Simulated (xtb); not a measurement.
# C2H7GaOSi (SMILES [SiH3]O/C=[CH]\[GaH2]): GFN0-xTB, part 2 of 2

xtb 6.7.1. The steps go on from the part before.

### 3 The triplet, same level

Input file coord:

```
$coord
     -2.975600550358      0.177331899535      1.439574464479  si
     -0.794327479225     -1.837985423334      2.183087208213  o
      1.492883638454     -2.332753517283      1.196517890329  c
      2.624092593917     -1.095209672788     -0.685195795528  c
      1.366649933329      2.007569445757     -2.438427002172  ga
     -4.582056728903     -0.139480685259      3.646453324600  h
     -1.945076202816      2.792108143657      1.224977165766  h
     -4.160250960625     -0.507315875417     -0.974021536416  h
      2.362913546232     -3.927531188377      2.167478070423  h
      4.510266033428     -1.782219605396     -1.146307867198  h
     -0.954595151855      2.183143899996     -4.280721001070  h
      3.055101328421      4.462342578908     -2.333414921427  h
$end
```

The run is started by

```bash
$ xtb coord --grad --gfn0 --uhf 2 > coord.out
```

Log:

```text
* xtb version 6.7.1
   ID    Z sym.   atoms
    1   14 si     1
    2    8 o      2
    3    6 c      3, 4
    4   31 ga     5
    5    1 h      6-12

           -------------------------------------------------
          |                Calculation Setup                |
           -------------------------------------------------

          program call               : xtb coord --grad --gfn0 --uhf 2
          coordinate file            : coord
          omp threads                :                     1

########################################################################
[WARNING] Please study the warnings concerning your input carefully
-1- prog_main_parseArguments: The use of '--gfn0' is discouraged, please use '--gfn 0' next time
########################################################################

           -------------------------------------------------
          |                 G F N 0 - x T B                 |
           -------------------------------------------------

      * Hamiltonian:
        H0-scaling (s, p, d)           2.000000    2.486800    2.270000
        zeta-weighting                 1.000000
      * Dispersion:
        s8                             2.850000
        a1                             0.800000
        a2                             4.600000
        s9                             0.000000
      * Repulsion:
        kExp                           1.500000
        rExp                           1.000000
      * Coulomb:
        alpha                          0.000000
        third order                    atomic
        anisotropic                    false
      * Polar bond correction:
        rad-shift                      0.053700
        strength                      -0.012900
        en-exp                         3.484700
        en-scale                       0.509700

          ...................................................
          :                      SETUP                      :
          :.................................................:
          :  # basis functions                  46          :
          :  # atomic orbitals                  44          :
          :  # shells                           26          :
          :  # electrons                        28          :
          :  electronic temp.          300.0000000     K    :
          :  accuracy                    1.0000000          :
          :  -> integral cutoff          0.2500000E+02      :
          :  -> integral neglect         0.1000000E-07      :
          ...................................................
  Checking positiv definite overlap ...  done.

         #    Occupation            Energy/Eh            Energy/eV
      -------------------------------------------------------------
         1        2.0000           -0.6859981             -18.6670
       ...           ...                  ...                  ...
         9        2.0000           -0.4803427             -13.0708
        10        2.0000           -0.4758046             -12.9473
        11        2.0000           -0.4724917             -12.8572
        12        2.0000           -0.4406965             -11.9920
        13        1.9993           -0.4239766             -11.5370
        14        1.0007           -0.4102428             -11.1633
        15        1.0000           -0.2529019              -6.8818 (HOMO)
        16        0.0000           -0.2290827              -6.2337 (LUMO)
        17                         -0.2195764              -5.9750
        18                         -0.2104366              -5.7263
        19                         -0.1992147              -5.4209
        20                         -0.1371285              -3.7315
       ...                                ...                  ...
        44                          1.6942159              46.1020
      -------------------------------------------------------------
                  HL-Gap            0.0238192 Eh            0.6482 eV
             Fermi-level            0.0000000 Eh            0.0000 eV

 EHT (total)                   0 d,  0 h,  0 min,  0.006 sec
 EHT setup                      ...        0 min,  0.000 sec (  2.082%)
 Coordination number            ...        0 min,  0.000 sec (  1.418%)
 EEQ model density              ...        0 min,  0.000 sec (  1.065%)
 D4 Dispersion                  ...        0 min,  0.000 sec (  3.661%)
 Integral evaluation            ...        0 min,  0.002 sec ( 29.914%)
 Cholesky factorization         ...        0 min,  0.000 sec (  1.038%)
 Zeroth order Hamiltonian       ...        0 min,  0.001 sec (  9.081%)
 Gradient calculation           ...        0 min,  0.003 sec ( 47.182%)

         :::::::::::::::::::::::::::::::::::::::::::::::::::::
         ::                     SUMMARY                     ::
         :::::::::::::::::::::::::::::::::::::::::::::::::::::
         :: total energy             -14.323926327567 Eh    ::
         :: gradient norm              0.202007804436 Eh/a0 ::
         :: HOMO-LUMO gap              0.648152682682 eV    ::
         ::.................................................::
         :: H0 energy                -14.362245966715 Eh    ::
         :: repulsion energy           0.150102743765 Eh    ::
         :: electrostat energy        -0.095984795540 Eh    ::
         :: -> Gsolv                   0.000000000000 Eh    ::
         ::    -> Gsasa                0.000000000000 Eh    ::
         ::    -> Gshift               0.000000000000 Eh    ::
         :: dispersion energy         -0.003589574410 Eh    ::
         :: short-range corr.         -0.012208734667 Eh    ::
         :: add. restraining           0.000000000000 Eh    ::
         :: total charge               0.000000000000 e     ::
         :::::::::::::::::::::::::::::::::::::::::::::::::::::

           -------------------------------------------------
          |                Property Printout                |
           -------------------------------------------------

    * Orbital Energies and Occupations

         #    Occupation            Energy/Eh            Energy/eV
      -------------------------------------------------------------
         1        2.0000           -0.6859981             -18.6670
       ...           ...                  ...                  ...
         3        2.0000           -0.6097669             -16.5926
         4        2.0000           -0.5696672             -15.5014
         5        2.0000           -0.5499673             -14.9654
         6        2.0000           -0.5140400             -13.9877
         7        2.0000           -0.5020966             -13.6627
         8        2.0000           -0.4925581             -13.4032
         9        2.0000           -0.4803427             -13.0708
        10        2.0000           -0.4758046             -12.9473
        11        2.0000           -0.4724917             -12.8572
        12        2.0000           -0.4406965             -11.9920
        13        1.9993           -0.4239766             -11.5370
        14        1.0007           -0.4102428             -11.1633
        15        1.0000           -0.2529019              -6.8818 (HOMO)
        16        0.0000           -0.2290827              -6.2337 (LUMO)
        17                         -0.2195764              -5.9750
        18                         -0.2104366              -5.7263
        19                         -0.1992147              -5.4209
        20                         -0.1371285              -3.7315
        21                         -0.1232105              -3.3527
        22                         -0.1135326              -3.0894
        23                         -0.1111667              -3.0250
        24                         -0.1058688              -2.8808
        25                         -0.0939249              -2.5558
        26                         -0.0834520              -2.2708
       ...                                ...                  ...
        44                          1.6942159              46.1020
      -------------------------------------------------------------
                  HL-Gap            0.0238192 Eh            0.6482 eV
             Fermi-level            0.0000000 Eh            0.0000 eV

     #   Z          covCN         q      C6AA      α(0)
     1  14 si       3.677     0.587   134.550    21.450
     2   8 o        1.624    -0.549    23.802     6.598
     3   6 c        2.837     0.186    25.362     8.227
     4   6 c        2.766    -0.386    41.407    10.505
     5  31 ga       2.767     0.477   241.255    34.014
     6   1 h        0.921    -0.088     5.174     3.558
     7   1 h        0.909    -0.134     6.942     4.122
     8   1 h        0.917    -0.117     6.211     3.898
     9   1 h        0.925     0.062     2.174     2.306
    10   1 h        0.925     0.112     1.681     2.027
    11   1 h        0.900    -0.076     4.785     3.423
    12   1 h        0.898    -0.074     4.733     3.404

 Mol. C6AA /au·bohr⁶  :       3303.048209
 Mol. C8AA /au·bohr⁸  :     154781.004429
 Mol. α(0) /au        :        103.531000

Wiberg/Mayer (AO) data.
largest (>0.10) Wiberg bond orders for each atom

 ---------------------------------------------------------------------------
     #   Z sym  total        # sym  WBO       # sym  WBO       # sym  WBO
 ---------------------------------------------------------------------------
     1  14 si   4.026 --     2 o    1.141     6 h    0.878     8 h    0.849
                             7 h    0.792     3 c    0.193
     2   8 o    2.658 --     3 c    1.294     1 si   1.141     4 c    0.156
     3   6 c    3.673 --     2 o    1.294     4 c    1.179     9 h    0.952
                             1 si   0.193
     4   6 c    3.264 --     3 c    1.179    10 h    0.956     5 ga   0.858
                             2 o    0.156
     5  31 ga   2.814 --     4 c    0.858    12 h    0.829    11 h    0.822
                             7 h    0.103
     6   1 h    0.909 --     1 si   0.878
     7   1 h    0.917 --     1 si   0.792     5 ga   0.103
     8   1 h    0.913 --     1 si   0.849
     9   1 h    1.001 --     3 c    0.952
    10   1 h    0.997 --     4 c    0.956
    11   1 h    0.868 --     5 ga   0.822
    12   1 h    0.869 --     5 ga   0.829
 ---------------------------------------------------------------------------

Topologies differ in total number of bonds
Writing topology from bond orders to xtbtopo.mol

 dipole moment from electron density (au)
     X       Y       Z
  -0.4266  -0.8085   0.9357  total (Debye):    3.325

           -------------------------------------------------
          | TOTAL ENERGY              -14.323926327567 Eh   |
          | GRADIENT NORM               0.202007804436 Eh/α |
          | HOMO-LUMO GAP               0.648152682682 eV   |
           -------------------------------------------------

------------------------------------------------------------------------
------------------------------------------------------------------------
 total:
 * wall-time:     0 d,  0 h,  0 min,  0.025 sec
 *  cpu-time:     0 d,  0 h,  0 min,  0.025 sec
 * ratio c/w:     1.000 speedup
 SCF:
 * wall-time:     0 d,  0 h,  0 min,  0.006 sec
 *  cpu-time:     0 d,  0 h,  0 min,  0.006 sec
 * ratio c/w:     1.000 speedup
```

Standard error:

```text
normal termination of xtb
```

Wall time 0.087 s (1 thread of AMD EPYC 7R13 (Zen 3), shared host).

### 4 Outcome

What follows sums up all 2 parts.

At GFN0-xTB:

```
                                        quantity         value
                           singlet: total energy  -14.48127 Eh
                          singlet: dipole moment        2.93 D
                            singlet: HOMO energy     -11.16 eV
                            singlet: LUMO energy      -6.88 eV
                          singlet: HOMO–LUMO gap       4.28 eV
                      singlet: dispersion energy  -9.42 kJ/mol
               singlet: largest force on an atom    1.008 eV/Å
         singlet: mean polarisability (D4 model)   103.5 bohr³
                           triplet: total energy  -14.32393 Eh
                          triplet: dipole moment        3.33 D
            triplet: HOMO energy (partly filled)      -6.88 eV
                            triplet: LUMO energy      -6.23 eV
                      triplet: dispersion energy  -9.42 kJ/mol
               triplet: largest force on an atom    7.478 eV/Å
         triplet: mean polarisability (D4 model)   103.5 bohr³
vertical energy of the triplet above the singlet      4.281 eV
```

What this shows: The method runs without spin polarisation, so open shells lack the exchange term that lowers high spin: such gaps come out too high and can have the wrong sign. The largest force (singlet) is 1.01 eV/Å: the shape isn't a stationary point for this species at this level. At this shape the triplet lies 4.28 eV (413 kJ/mol) above the singlet.
